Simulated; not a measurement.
# Ca2C: how the settings move a single-point run, part 2 of 2

How sensitive is a single-point run of Ca2C to its settings? A reference run comes first, then six runs with altered input. The cell is built on a prototype (antifluorite) and needn't be the phase found in nature.

Reference level DFT, PBE, plane waves, PAW.

### 6 Changing settings: occupations.method methfessel_paxton, occupations.width 0.05

File input.yaml:

```yaml
crystal:
  lattice:
    - [0.0, 3.1285803947, 3.1285803947]
    - [3.1285803947, 0.0, 3.1285803947]
    - [3.1285803947, 3.1285803947, 0.0]
  atoms:
    - { symbol: C, position: [0.0, 0.0, 0.0] }
    - { symbol: Ca, position: [0.25, 0.25, 0.25] }
    - { symbol: Ca, position: [0.75, 0.75, 0.75] }
kpoints:
  mp_grid: { grid: [6, 6, 6] }
hamiltonian:
  xc: pbe
scf:
  occupations: { method: methfessel_paxton, width: 0.05 }
  n_extra_bands: 4
output:
  forces: true
  stress: true
  eigenvalues: true
```

On the command line:

```bash
$ dft run input.yaml --threads 4 --pin off --max-ram 3686MiB --backend cpu --events-out ev --progress --plain --runs-dir out
```

The program printed:

```text
Warning: RAYON_NUM_THREADS=4 ignored (pool sized by the plan → 4); use --threads N
scf.n_extra_bands = 4 over 12 filled bands (N_el = 24.0): the run solves 16 bands
Engine: dft, aarch64-unknown-linux-gnu
Pseudopotentials: kind: paw
Pseudopotential: C, paw, valence charge 4, recommended cutoff 420 eV (normal), C.paw
Pseudopotential: Ca, paw, valence charge 10, recommended cutoff 420 eV (normal), Ca.paw
Functional definition: PBE
  parameter kappa = 0.804
  parameter beta = 0.06672455060314922
  exchange = pbe_x(kappa = kappa, mu = beta*pi^2/3)
  correlation = pbe_c(beta = beta)
Crystal: 3 atoms, lattice volume = 61.245 Å³
Basis set: ecut = 420 eV, 1243 PW (Γ), exchange–correlation on 60×60×60 points (8 copies of the dense FFT grid, shifted against one another)
Bands: 16, of which v1, the nominal top of the filled ones, is band 12 counted from 1 (11 counted from 0)
Symmetry: 48 space group operations
Space group: Fm-3m (ITA 225), of the structure as read, at distance tolerance 3.9e-5 Å
k-points: 16 of 216
Non-local potential: C, projectors of the file, l = 0: 2, l = 1: 2, l = 2: 1
Non-local potential: Ca, projectors of the file, l = 0: 3, l = 1: 2, l = 2: 2
PAW form: soft (Blöchl's): semilocal exchange-correlation on the pseudo side does not see the compensation charge
PAW one-centre angular grid: C, 110 points (default); XC on 64 Gauss nodes
PAW one-centre angular grid: Ca, 110 points (default); XC on 64 Gauss nodes
Initial density: superposition of atomic densities (neutral atoms: chi_scale 0, normalization atom), corrected by the library's trained network
Initial wavefunctions: pseudopotential atomic-orbital guess
Functional: x = pbe(κ = 0.804, μ = 0.2195149727645171), c = pbe(β = 0.06672455060314922)
SCF iter   1: F=—  HF=-3883.662979 eV  |F-HF|=—  |Δ(HF+E_count)|=         —  Δρ=6.38e-3  dr2=5.56e-2  ethr=1.77e-3  ⟨swp⟩=6.6  Hψ=1540  notcnv=0
preconditioner: auto → none  [insulator: Δε(μ)=0.322 eV  Ē_g=5.564 eV  σ=0.050 eV  W_gap=1.00  n_scr=14 (ndim 8)  ℏωp=13.4 eV  f_vac=0.000  D(μ)=-0.00/eV (n_scr^D=0)  ε∞_Penn≈6.8]
SCF iter   2: F=—  HF=-3883.670797 eV  |F-HF|=—  |Δ(HF+E_count)|=   7.82e-3  S|Δr|=    0.00e0  Δρ=8.73e-3  dr2=8.58e-2  ethr=2.32e-4  ⟨swp⟩=2.0  Hψ=512  notcnv=0
SCF iter   3: F=—  HF=-3883.655601 eV  |F-HF|=—  |Δ(HF+E_count)|=   1.52e-2  S|Δr|=    0.00e0  Δρ=1.68e-3  dr2=2.40e-3  ethr=2.32e-4  ⟨swp⟩=2.0  Hψ=374  notcnv=0
SCF iter   4: F=—  HF=-3883.655500 eV  |F-HF|=—  |Δ(HF+E_count)|=   1.01e-4  S|Δr|=    0.00e0  Δρ=1.78e-4  dr2=2.10e-5  ethr=9.98e-6  ⟨swp⟩=2.0  Hψ=314  notcnv=0
SCF iter   5: F=—  HF=-3883.655506 eV  |F-HF|=—  |Δ(HF+E_count)|=   6.06e-6  S|Δr|=    0.00e0  Δρ=4.54e-5  dr2=8.22e-7  ethr=8.74e-8  ⟨swp⟩=2.0  Hψ=320  notcnv=0
SCF iter   6: F=—  HF=-3883.655507 eV  |F-HF|=—  |Δ(HF+E_count)|=   3.73e-7  S|Δr|=    0.00e0  Δρ=1.12e-5  dr2=1.35e-7  ethr=4.17e-10  ⟨swp⟩=5.8  Hψ=1240  notcnv=0
SCF iter   7: F=-3883.655507 eV  HF=-3883.655507 eV  |F-HF|=4.16e-9  |Δ(HF+E_count)|=   2.13e-8  S|Δr|=    0.00e0  Δρ=2.11e-6  dr2=5.15e-9  ethr=4.17e-10  ⟨swp⟩=3.4  Hψ=683  notcnv=0
SCF 1 converged in 7 iterations: F = -3883.655507 eV  dr2 = 5.15e-9
SCF converged after 7 iterations
Stability not checked: this state was not tested for a lower state beside it, because cold or Methfessel-Paxton smearing, or corrected tetrahedra, fill the levels in a way that the test cannot read (fill_not_monotonic; see scf.lower_state_search)
Free energy (F): -3883.655507 eV
Harris-Foulkes:  -3883.655507 eV  (|F-HF|=4.16e-9)
Internal energy: -3883.655559 eV  (E = F + TS)
E sigma→0 (E₀):  -3883.655520 eV
Entropy (-TS):   0.000052 eV (0.017 meV/atom)
Fermi energy:    7.797454 eV
Step filling:    the computed levels leave a gap of 0.2098 eV = 4.2 smearing widths at the electron count; against every level under it full and every level over it empty, smearing changes F+E_penalty+E_count by +5.54e-3 meV and its σ→0 estimate by -7.54e-3 meV
--- Per-component energies (eV) ---
  E_band       = -252.817427
  E_kinetic    = 642.336068
  E_local      = -1496.304588  (includes V_loc(G=0)·N_el)
  E_nonlocal   = 154.157292
  E_hartree    = 491.953555
  E_xc         = -322.699095
  E_vxc        = -402.194151  (∫ρ·V_xc dr)
  E_paw        = -1815.151063  (= ΣΔE_a)
  E_vpaw       = -134.719148  (= ΣTr[D̂ρ^β])
  E_aug_tail   = -0.000009  (compensation charges beyond the density's cutoff)
  E_ewald      = -1537.947719
  E_smearing   = 0.000052  (= −TS)
  E_closure    = -0.000000  (closes the sum)
  Σ components = -3883.655507   (vs F -3883.655507, Δ=0.00e0)
--- Forces (eV/Å), atoms counted from 1 ---
  atom   1  C     -0.00000000     0.00000000    -0.00000000
  atom   2  Ca    -0.00000000    -0.00000000     0.00000000
  atom   3  Ca    -0.00000000    -0.00000000    -0.00000000
  max |Σ_I F_I| component: 8.33e-17 eV/Å
--- Stress (GPa, compression-positive) ---
        0.718650      -0.000000       0.000000
       -0.000000       0.718650      -0.000000
        0.000000      -0.000000       0.718650
  P = ⅓ Tr σ = 0.7187 GPa (7.187 kbar)
--- Band table (eV; the first three rows and the last of 16) ---
  k-point 0: bands = ["-32.6205", "-32.4081", "-13.7870", "-13.7870", "-13.7870", "-13.3525", "-13.3525", "-13.3525", "-0.6806", "6.6252", "6.6252", "6.6252", "8.4936", "9.5549", "9.5549", "13.4842"]
  k-point 1: bands = ["-32.6058", "-32.4218", "-13.7707", "-13.7615", "-13.7615", "-13.3990", "-13.3853", "-13.3853", "-0.5273", "6.1253", "6.7727", "6.7727", "9.5533", "9.7203", "9.7203", "12.4391"]
  k-point 2: bands = ["-32.5658", "-32.4596", "-13.7194", "-13.6893", "-13.6893", "-13.5094", "-13.4722", "-13.4722", "-0.2204", "5.7728", "7.0971", "7.0971", "10.2089", "10.2089", "10.5814", "12.0012"]
  k-point 15: bands = ["-32.5285", "-32.4932", "-13.9759", "-13.9134", "-13.7413", "-13.4450", "-13.2779", "-13.2507", "0.0746", "6.1118", "7.0758", "7.5214", "8.1651", "10.5418", "10.6536", "12.0353"]
```

It took 0.68 s on 4 threads of Arm Neoverse N1, shared host; peak memory 0.3 GiB.

Changing the smearing hardly moves the energy: 0.0 meV/atom. Cost: 7 SCF cycles against 6.

### 7 A further run, with the input changed

File input.yaml:

```yaml
crystal:
  lattice:
    - [0.0, 3.1285803947, 3.1285803947]
    - [3.1285803947, 0.0, 3.1285803947]
    - [3.1285803947, 3.1285803947, 0.0]
  atoms:
    - { symbol: C, position: [0.0, 0.0, 0.0] }
    - { symbol: Ca, position: [0.25, 0.25, 0.25] }
    - { symbol: Ca, position: [0.75, 0.75, 0.75] }
kpoints:
  mp_grid: { grid: [6, 6, 6] }
hamiltonian:
  xc: pbe
scf:
  occupations: { method: fixed }
  n_extra_bands: 4
  mixing: { beta: 1.0 }
  max_iter: 80
output:
  forces: true
  stress: true
  eigenvalues: true
```

On the command line:

```bash
$ dft run input.yaml --threads 4 --pin off --max-ram 3686MiB --backend cpu --events-out ev --progress --plain --runs-dir out
```

The program printed:

```text
Warning: RAYON_NUM_THREADS=4 ignored (pool sized by the plan → 4); use --threads N
scf.n_extra_bands = 4 over 12 filled bands (N_el = 24.0): the run solves 16 bands
[... 9 set-up lines as earlier in the session ...]
Crystal: 3 atoms, lattice volume = 61.245 Å³
Basis set: ecut = 420 eV, 1243 PW (Γ), exchange–correlation on 60×60×60 points (8 copies of the dense FFT grid, shifted against one another)
Bands: 16, of which v1, the nominal top of the filled ones, is band 12 counted from 1 (11 counted from 0)
[... 2 set-up lines as earlier in the session ...]
k-points: 16 of 216
[... 8 set-up lines as earlier in the session ...]
SCF iter   1: F=—  HF=-3883.663019 eV  |F-HF|=—  |Δ(HF+E_count)|=         —  Δρ=6.32e-3  dr2=5.46e-2  ethr=1.77e-3  ⟨swp⟩=4.1  Hψ=1250  notcnv=0  defer=21
preconditioner: auto → none  [insulator: Δε(μ)=0.322 eV  Ē_g=5.564 eV  n_scr=14 (ndim 8)  ℏωp=13.4 eV  f_vac=0.000  ε∞_Penn≈6.8]
SCF iter   2: F=—  HF=-3883.772687 eV  |F-HF|=—  |Δ(HF+E_count)|=   1.10e-1  Δρ=2.36e-2  dr2=6.81e-1  ethr=2.27e-4  ⟨swp⟩=2.3  Hψ=491  notcnv=0  defer=29  recentre
SCF iter   3: F=—  HF=-3883.656095 eV  |F-HF|=—  |Δ(HF+E_count)|=   1.17e-1  Δρ=1.64e-3  dr2=3.60e-3  ethr=2.27e-4  ⟨swp⟩=2.8  Hψ=385  notcnv=0  defer=29
SCF iter   4: F=—  HF=-3883.655525 eV  |F-HF|=—  |Δ(HF+E_count)|=   5.70e-4  Δρ=3.10e-4  dr2=1.28e-4  ethr=1.50e-5  ⟨swp⟩=2.0  Hψ=432  notcnv=0  defer=29
SCF iter   5: F=—  HF=-3883.655504 eV  |F-HF|=—  |Δ(HF+E_count)|=   2.13e-5  Δρ=5.73e-5  dr2=4.17e-6  ethr=5.32e-7  ⟨swp⟩=2.0  Hψ=302  notcnv=0  defer=12
SCF iter   6: F=—  HF=-3883.655512 eV  |F-HF|=—  |Δ(HF+E_count)|=   8.61e-6  Δρ=1.89e-5  dr2=4.45e-7  ethr=1.74e-8  ⟨swp⟩=2.0  Hψ=315  notcnv=0  defer=5
SCF iter   7: F=-3883.655512 eV  HF=-3883.655512 eV  |F-HF|=1.48e-8  |Δ(HF+E_count)|=   7.78e-8  Δρ=3.75e-6  dr2=1.83e-8  ethr=4.17e-10  ⟨swp⟩=6.9  Hψ=1329  notcnv=0
SCF 1 converged in 7 iterations: F = -3883.655512 eV  dr2 = 1.83e-8
SCF converged after 7 iterations
Free energy (F): -3883.655512 eV
Harris-Foulkes:  -3883.655512 eV  (|F-HF|=1.48e-8)
Internal energy: -3883.655512 eV  (E = F + TS)
E sigma→0 (E₀):  -3883.655512 eV
Fermi energy:    7.687445 eV
--- Per-component energies (eV) ---
  E_band       = -252.818851
  E_kinetic    = 642.335436
  E_local      = -1496.302809  (includes V_loc(G=0)·N_el)
  E_nonlocal   = 154.157355
  E_hartree    = 491.952028
  E_xc         = -322.698755
  E_vxc        = -402.193706  (∫ρ·V_xc dr)
  E_paw        = -1815.151038  (= ΣΔE_a)
  E_vpaw       = -134.719122  (= ΣTr[D̂ρ^β])
  E_aug_tail   = -0.000009  (compensation charges beyond the density's cutoff)
  E_ewald      = -1537.947719
  E_smearing   = -0.000000  (= −TS)
  E_closure    = -0.000000  (closes the sum)
  Σ components = -3883.655512   (vs F -3883.655512, Δ=0.00e0)
--- Forces (eV/Å), atoms counted from 1 ---
  atom   1  C     -0.00000000     0.00000000     0.00000000
  atom   2  Ca    -0.00000000    -0.00000000     0.00000000
  atom   3  Ca     0.00000000    -0.00000000     0.00000000
  max |Σ_I F_I| component: 8.79e-17 eV/Å
--- Stress (GPa, compression-positive) ---
        0.718139      -0.000000       0.000000
       -0.000000       0.718139      -0.000000
        0.000000      -0.000000       0.718139
  P = ⅓ Tr σ = 0.7181 GPa (7.181 kbar)
--- Band table (eV; the first three rows and the last of 16) ---
  k-point 0: bands = ["-32.6206", "-32.4082", "-13.7871", "-13.7871", "-13.7871", "-13.3526", "-13.3526", "-13.3526", "-0.6807", "6.6251", "6.6251", "6.6251", "8.4936", "9.5548", "9.5548", "13.4841"]
  k-point 1: bands = ["-32.6058", "-32.4219", "-13.7707", "-13.7615", "-13.7615", "-13.3990", "-13.3854", "-13.3854", "-0.5274", "6.1252", "6.7726", "6.7726", "9.5532", "9.7203", "9.7203", "12.4391"]
  k-point 2: bands = ["-32.5659", "-32.4597", "-13.7194", "-13.6893", "-13.6893", "-13.5095", "-13.4722", "-13.4722", "-0.2206", "5.7727", "7.0970", "7.0970", "10.2089", "10.2089", "10.5813", "12.0011"]
  k-point 15: bands = ["-32.5286", "-32.4933", "-13.9760", "-13.9134", "-13.7414", "-13.4450", "-13.2779", "-13.2507", "0.0744", "6.1117", "7.0757", "7.5213", "8.1650", "10.5417", "10.6536", "12.0352"]
```

Run time: 0.66 s. Hardware: 4 threads of Arm Neoverse N1, shared host; peak memory 0.29 GiB.

### 8 Checking the result

The run converged and reported no error. Convergence says nothing about whether the input makes sense.

Look at the input: scf.mixing.beta is 1.0. The risk: mixing too aggressive. Here it converged all the same; such a setting changes the road, not the converged state.

The way back: delete scf.mixing.beta (the default then holds).

Same state: the changed mixing leaves the energy within 0.5 meV/atom. Cost: 7 SCF cycles against 6.

### 9 Variant: accuracy high

File input.yaml:

```yaml
crystal:
  lattice:
    - [0.0, 3.1285803947, 3.1285803947]
    - [3.1285803947, 0.0, 3.1285803947]
    - [3.1285803947, 3.1285803947, 0.0]
  atoms:
    - { symbol: C, position: [0.0, 0.0, 0.0] }
    - { symbol: Ca, position: [0.25, 0.25, 0.25] }
    - { symbol: Ca, position: [0.75, 0.75, 0.75] }
kpoints:
  mp_grid: { grid: [6, 6, 6] }
hamiltonian:
  xc: pbe
scf:
  occupations: { method: fixed }
  n_extra_bands: 4
output:
  forces: true
  stress: true
  eigenvalues: true
accuracy: high
```

On the command line:

```bash
$ dft run input.yaml --threads 4 --pin off --max-ram 3686MiB --backend cpu --events-out ev --progress --plain --runs-dir out
```

The program printed:

```text
Warning: RAYON_NUM_THREADS=4 ignored (pool sized by the plan → 4); use --threads N
scf.n_extra_bands = 4 over 12 filled bands (N_el = 24.0): the run solves 16 bands
[... 9 set-up lines as earlier in the session ...]
Crystal: 3 atoms, lattice volume = 61.245 Å³
Basis set: ecut = 420 eV, 1243 PW (Γ), exchange–correlation on 72×72×72 points (8 copies of the dense FFT grid, shifted against one another)
Bands: 16, of which v1, the nominal top of the filled ones, is band 12 counted from 1 (11 counted from 0)
[... 2 set-up lines as earlier in the session ...]
k-points: 16 of 216
[... 8 set-up lines as earlier in the session ...]
SCF iter   1: F=—  HF=-3883.663028 eV  |F-HF|=—  |Δ(HF+E_count)|=         —  Δρ=6.32e-3  dr2=5.46e-2  ethr=1.77e-3  ⟨swp⟩=4.1  Hψ=1250  notcnv=0  defer=21
preconditioner: auto → none  [insulator: Δε(μ)=0.322 eV  Ē_g=5.564 eV  n_scr=14 (ndim 8)  ℏωp=13.4 eV  f_vac=0.000  ε∞_Penn≈6.8]
SCF iter   2: F=—  HF=-3883.670423 eV  |F-HF|=—  |Δ(HF+E_count)|=   7.40e-3  Δρ=8.55e-3  dr2=8.18e-2  ethr=2.27e-4  ⟨swp⟩=2.0  Hψ=481  notcnv=0  defer=29
SCF iter   3: F=—  HF=-3883.655554 eV  |F-HF|=—  |Δ(HF+E_count)|=   1.49e-2  Δρ=1.56e-3  dr2=2.05e-3  ethr=2.27e-4  ⟨swp⟩=2.0  Hψ=349  notcnv=0  defer=27
SCF iter   4: F=—  HF=-3883.655517 eV  |F-HF|=—  |Δ(HF+E_count)|=   3.66e-5  Δρ=2.35e-4  dr2=5.26e-5  ethr=8.56e-6  ⟨swp⟩=2.1  Hψ=350  notcnv=0  defer=29
SCF iter   5: F=—  HF=-3883.655512 eV  |F-HF|=—  |Δ(HF+E_count)|=   5.37e-6  Δρ=3.78e-5  dr2=5.37e-7  ethr=2.19e-7  ⟨swp⟩=2.0  Hψ=315  notcnv=0  defer=5
iter 6 met the thresholds in force, and the SCF goes on for the forces or the stress (scf.convergence.dr2_threshold)
SCF iter   6: F=-3883.655512 eV  HF=-3883.655512 eV  |F-HF|=6.25e-8  |Δ(HF+E_count)|=   4.16e-7  Δρ=8.03e-6  dr2=8.04e-8  ethr=4.17e-10  ⟨swp⟩=7.6  Hψ=1569  notcnv=0
SCF iter   7: F=—  HF=-3883.655512 eV  |F-HF|=—  |Δ(HF+E_count)|=   1.20e-8  Δρ=1.26e-6  dr2=2.06e-9  ethr=3.35e-10  ⟨swp⟩=2.0  Hψ=312  notcnv=0
SCF iter   8: F=-3883.655512 eV  HF=-3883.655512 eV  |F-HF|=5.46e-12  |Δ(HF+E_count)|=  3.08e-10  Δρ=1.07e-7  dr2=8.14e-12  ethr=1.00e-12  ⟨swp⟩=4.4  Hψ=1221  notcnv=0
SCF 1 converged in 8 iterations: F = -3883.655512 eV  dr2 = 8.14e-12
SCF converged after 8 iterations
Free energy (F): -3883.655512 eV
Harris-Foulkes:  -3883.655512 eV  (|F-HF|=5.46e-12)
Internal energy: -3883.655512 eV  (E = F + TS)
E sigma→0 (E₀):  -3883.655512 eV
Fermi energy:    7.687385 eV
--- Per-component energies (eV) ---
  E_band       = -252.818865
  E_kinetic    = 642.335931
  E_local      = -1496.303222  (includes V_loc(G=0)·N_el)
  E_nonlocal   = 154.157413
  E_hartree    = 491.952061
  E_xc         = -322.698972
  E_vxc        = -402.193979  (∫ρ·V_xc dr)
  E_paw        = -1815.150995  (= ΣΔE_a)
  E_vpaw       = -134.719072  (= ΣTr[D̂ρ^β])
  E_aug_tail   = -0.000009  (compensation charges beyond the density's cutoff)
  E_ewald      = -1537.947719
  E_smearing   = -0.000000  (= −TS)
  E_closure    = -0.000000  (closes the sum)
  Σ components = -3883.655512   (vs F -3883.655512, Δ=0.00e0)
--- Forces (eV/Å), atoms counted from 1 ---
  atom   1  C     -0.00000000     0.00000000    -0.00000000
  atom   2  Ca     0.00000000    -0.00000000     0.00000000
  atom   3  Ca     0.00000000    -0.00000000     0.00000000
  max |Σ_I F_I| component: 3.70e-17 eV/Å
--- Stress (GPa, compression-positive) ---
        0.717867       0.000000      -0.000000
        0.000000       0.717867      -0.000000
        0.000000       0.000000       0.717867
  P = ⅓ Tr σ = 0.7179 GPa (7.179 kbar)
--- Band table (eV; the first three rows and the last of 16) ---
  k-point 0: bands = ["-32.6205", "-32.4081", "-13.7870", "-13.7870", "-13.7870", "-13.3525", "-13.3525", "-13.3525", "-0.6808", "6.6250", "6.6250", "6.6250", "8.4935", "9.5549", "9.5549", "13.4841"]
  k-point 1: bands = ["-32.6058", "-32.4218", "-13.7707", "-13.7615", "-13.7615", "-13.3990", "-13.3854", "-13.3854", "-0.5275", "6.1252", "6.7726", "6.7726", "9.5532", "9.7203", "9.7203", "12.4391"]
  k-point 2: bands = ["-32.5658", "-32.4596", "-13.7194", "-13.6893", "-13.6893", "-13.5094", "-13.4722", "-13.4722", "-0.2206", "5.7727", "7.0970", "7.0970", "10.2089", "10.2089", "10.5813", "12.0011"]
  k-point 15: bands = ["-32.5285", "-32.4932", "-13.9759", "-13.9134", "-13.7413", "-13.4450", "-13.2779", "-13.2507", "0.0743", "6.1116", "7.0757", "7.5213", "8.1650", "10.5417", "10.6536", "12.0353"]
```

Run time: 0.77 s. Hardware: 4 threads of Arm Neoverse N1, shared host; peak memory 0.31 GiB.

Changing the accuracy level hardly moves the energy: 0.0 meV/atom.

### 10 All runs together

This closing draws on all 2 parts.

```
                                                            run     ending        energy change  pressure (GPa)  gap (eV)  force (eV/Å)  cycles    time
                                                      reference  converged                    0             0.7      0.21          0.00       6  0.64 s
                                       1: symmetry.detect false  converged         0.0 meV/atom             0.7      0.21          0.00       6   5.2 s
      2: occupations.method fermi_dirac, occupations.width 0.05  converged  +0.1 meV/atom (σ→0)             0.7      0.21          0.00       6  0.63 s
                                                   3: xc pbesol  converged       not comparable            -1.4      0.19          0.00       7  0.71 s
4: occupations.method methfessel_paxton, occupations.width 0.05  converged   0.0 meV/atom (σ→0)             0.7      0.21          0.00       7  0.68 s
                                             5: mixing.beta 1.0  converged         0.0 meV/atom             0.7      0.21          0.00       7  0.66 s
                                               6: accuracy high  converged         0.0 meV/atom             0.7      0.21          0.00       8  0.77 s
```

Residual by cycle in the longest SCF loop of each run; runs are numbered as in the table. The quantity is the density residual dr2, in eV.

```
cycle  reference    run 1   run 2    run 3   run 4   run 5    run 6
    1     0.0546    0.055  0.0543  0.00941  0.0556  0.0546   0.0546
    2     0.0817    0.083  0.0927  0.00196  0.0858   0.681   0.0818
    3    0.00205  0.00217  0.0036  0.00507  0.0024  0.0036  0.00205
    4     5.3e-5   6.3e-5  1.4e-5   3.4e-5  2.1e-5  1.3e-4   5.3e-5
    5     5.5e-7   6.7e-7  6.4e-7   8.7e-6  8.2e-7  4.2e-6   5.4e-7
    6     8.3e-8   9.5e-8  1.0e-7   1.2e-7  1.4e-7  4.4e-7   8.0e-8
    7          -        -       -   5.8e-9  5.1e-9  1.8e-8   2.1e-9
    8          -        -       -        -       -       -  8.1e-12
```

**Reading.** Of the variants the dearest is «symmetry.detect false» (5.2 s), the cheapest «occupations.method fermi_dirac, occupations.width 0.05» (0.63 s), on a shared host.
